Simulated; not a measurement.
A first try at a polarisability from point charges of CH₆SeSi₂, SMILES C[SiH]1[SiH2][Se]1, using the program, Python API.

Script `field_ch6sesi2.py`:
```python
# -*- coding: utf-8 -*-
'''Response of CH6SeSi2 to a pair of distant point charges.'''

import dft as az
import numpy as np

BASIS_SET = 'def2-SVPD'
METHOD = 'mp2'

system = (
    az.Crystal.molecule()
    .atom('C', (-1.1763, 0.7307, -0.7364))
    .atom('Si', (-0.4618, -0.6499, 0.1848))
    .atom('Si', (1.5792, -0.2563, 0.8097))
    .atom('Se', (1.3251, -1.6219, -0.9845))
    .atom('H', (-0.4376, 1.3047, -1.3376))
    .atom('H', (-1.7009, 1.4898, -0.031))
    .atom('H', (-1.9642, 0.3881, -1.4452))
    .atom('H', (-1.2373, -1.5374, 0.9972))
    .atom('H', (2.0301, -0.9687, 2.0744))
    .atom('H', (2.1266, 1.0697, 0.4716))
)

calculation = system.calculation().basis(gaussian=BASIS_SET).correlation(METHOD).forces()
# charges +q and -q at -R and +R make a nearly even field 2 k q / R^2 at the centre
centre = np.mean([site.position_ang for site in system.cartesian_sites], axis=0)
field = 2 * 14.399645 * 4.0 / 30.0 ** 2


def dipole(axis, sign):
    arm = 30.0 * np.eye(3)[axis]
    pair = [{'charge': sign * 4.0, 'position_ang': (centre - arm).tolist()}, {'charge': -sign * 4.0, 'position_ang': (centre + arm).tolist()}]
    deck = calculation.input().set(az.key.basis.gaussian.point_charges, pair)
    return np.array(az.Session.from_dict(deck).plan().execute().report()['charge_distribution']['dipole_moment_e_ang'])


print(f'field {field:.4f} V/A')
alpha = np.array([(dipole(axis, 1) - dipole(axis, -1)) / (2 * field) * 14.399645 for axis in range(3)])
print('polarisability tensor (A^3)')
print(np.array2string(alpha, precision=3, suppress_small=True))
print(f'mean {np.trace(alpha) / 3:.3f} A^3 = {np.trace(alpha) / 3 / 0.14818471:.2f} bohr^3')
```

```console
$ python field_ch6sesi2.py
field 0.1280 V/A
Traceback (most recent call last):
  File "field_ch6sesi2.py", line 38, in <module>
    alpha = np.array([(dipole(axis, 1) - dipole(axis, -1)) / (2 * field) * 14.399645 for axis in range(3)])
                       ~~~~~~^^^^^^^^^
  File "field_ch6sesi2.py", line 34, in dipole
    return np.array(az.Session.from_dict(deck).plan().execute().report()['charge_distribution']['dipole_moment_e_ang'])
                    ~~~~~~~~~~~~~~~~~~~~~~~~~~~~~~~~~~~~~~~~~~~~~~~~~~^^
TypeError: 'dict' object is not callable
```

What is wrong, and how is it mended?

The fault: report is a dict, not a method. The change:

```diff
--- before
+++ after
@@ -33,3 +33,3 @@
     deck = calculation.input().set(az.key.basis.gaussian.point_charges, pair)
-    return np.array(az.Session.from_dict(deck).plan().execute().report()['charge_distribution']['dipole_moment_e_ang'])
+    return np.array(az.Session.from_dict(deck).plan().execute().report['charge_distribution']['dipole_moment_e_ang'])
```

After the fix:

Running `python field_ch6sesi2.py` prints:
```text
field 0.1280 V/A
polarisability tensor (A^3)
[[15.037 -1.073  0.229]
 [-1.081 13.501  1.203]
 [ 0.219  1.187 13.88 ]]
mean 14.139 A^3 = 95.42 bohr^3
```

The geometry is a force-field or estimated start, not a minimum of this method, and the basis set is short of its limit. The field of two point charges is only nearly even. Finished in 66 s on 1 thread of Intel(R) Xeon(R) 6975P-C (Granite Rapids), on a shared host, peak memory 0.6 GiB.

(A comment or docstring line of the script was reworded after the run, the code is as it ran; lines on the test bed's own set-up are left out of the output.)
